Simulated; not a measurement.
# CaIrO3: the cost of one run

Program: an electronic-structure code. Level of theory: DFT PBE, scalar-relativistic, plane waves, PAW. These are calculated values, not measurements.

### Step 1. The system as given

It takes space group Cmcm (No. 63, orthorhombic). Conventional cell: a = 3.210 Å, b = 9.845 Å, c = 7.343 Å, α = 90.00°, β = 90.00°, γ = 90.00°. Ca (site symmetry m2m) has 8 O at 2.33 to 2.53 Å as nearest neighbours. Ir (site symmetry 2/m) is surrounded by 6 O at 1.99 to 2.05 Å. O (site symmetry m2m) has 2 Ir at 1.99 Å and 2 Ca at 2.33 Å as nearest neighbours. O (site symmetry m) has 2 Ir at 2.05 Å and 3 Ca at 2.50 to 2.53 Å as nearest neighbours.

Structure file:

```
CELL_PARAMETERS angstrom
1.60511 -4.92245 0.00000
1.60511 4.92245 0.00000
0.00000 0.00000 7.34319
ATOMIC_POSITIONS crystal
Ca 0.24939 0.75061 0.25000
Ca 0.75061 0.24939 0.75000
Ir 0.00000 0.00000 0.00000
Ir 0.00000 0.00000 0.50000
O 0.92111 0.07889 0.25000
O 0.07889 0.92111 0.75000
O 0.62442 0.37558 0.44994
O 0.37558 0.62442 0.94994
O 0.37558 0.62442 0.55006
O 0.62442 0.37558 0.05006
```

This cell comes from an earlier session at PBE: 11.604 Å³/atom at 0.00 GPa, on a 8×8×4 mesh.

### Step 2. Antiferromagnetic, in the cell as typed

Contents of input.yaml:

```yaml
crystal:
  lattice:
    - [1.6051051872, -4.9224500844, 0.0]
    - [1.6051051872, 4.9224500844, 0.0]
    - [0.0, 0.0, 7.3431917224]
  atoms:
    - { symbol: Ca, position: [0.2493891373, 0.7506108627, 0.25] }
    - { symbol: Ca, position: [0.7506108627, 0.2493891373, 0.75] }
    - { symbol: Ir, position: [0.0, 0.0, 0.0], spin: 1.0 }
    - { symbol: Ir, position: [0.0, 0.0, 0.5], spin: -1.0 }
    - { symbol: O, position: [0.9211075386, 0.0788924614, 0.25] }
    - { symbol: O, position: [0.0788924614, 0.9211075386, 0.75] }
    - { symbol: O, position: [0.624419289, 0.375580711, 0.4499442029] }
    - { symbol: O, position: [0.375580711, 0.624419289, 0.9499442029] }
    - { symbol: O, position: [0.375580711, 0.624419289, 0.5500557971] }
    - { symbol: O, position: [0.624419289, 0.375580711, 0.0500557971] }
basis:
  ecutwfc: 420
  ecutrho_ratio: 4
kpoints:
  mp_grid: { grid: [8, 8, 4] }
hamiltonian:
  xc: pbe
scf:
  occupations: { method: gaussian, width: 0.05 }
  lower_state_search: "off"
output:
  forces: true
  stress: true
  eigenvalues: true
  populations: true
magnetization:
  spin_polarized: true
```

On the command line:

```console
dft run input.yaml --threads 4 --pin off --max-ram 10240MiB --backend cpu --events-out ev --progress --plain --runs-dir out
```

What time and memory should one allow on 4 threads of Intel Xeon at 2.70GHz, shared host?

About 29 s, with a peak of 1 GiB.
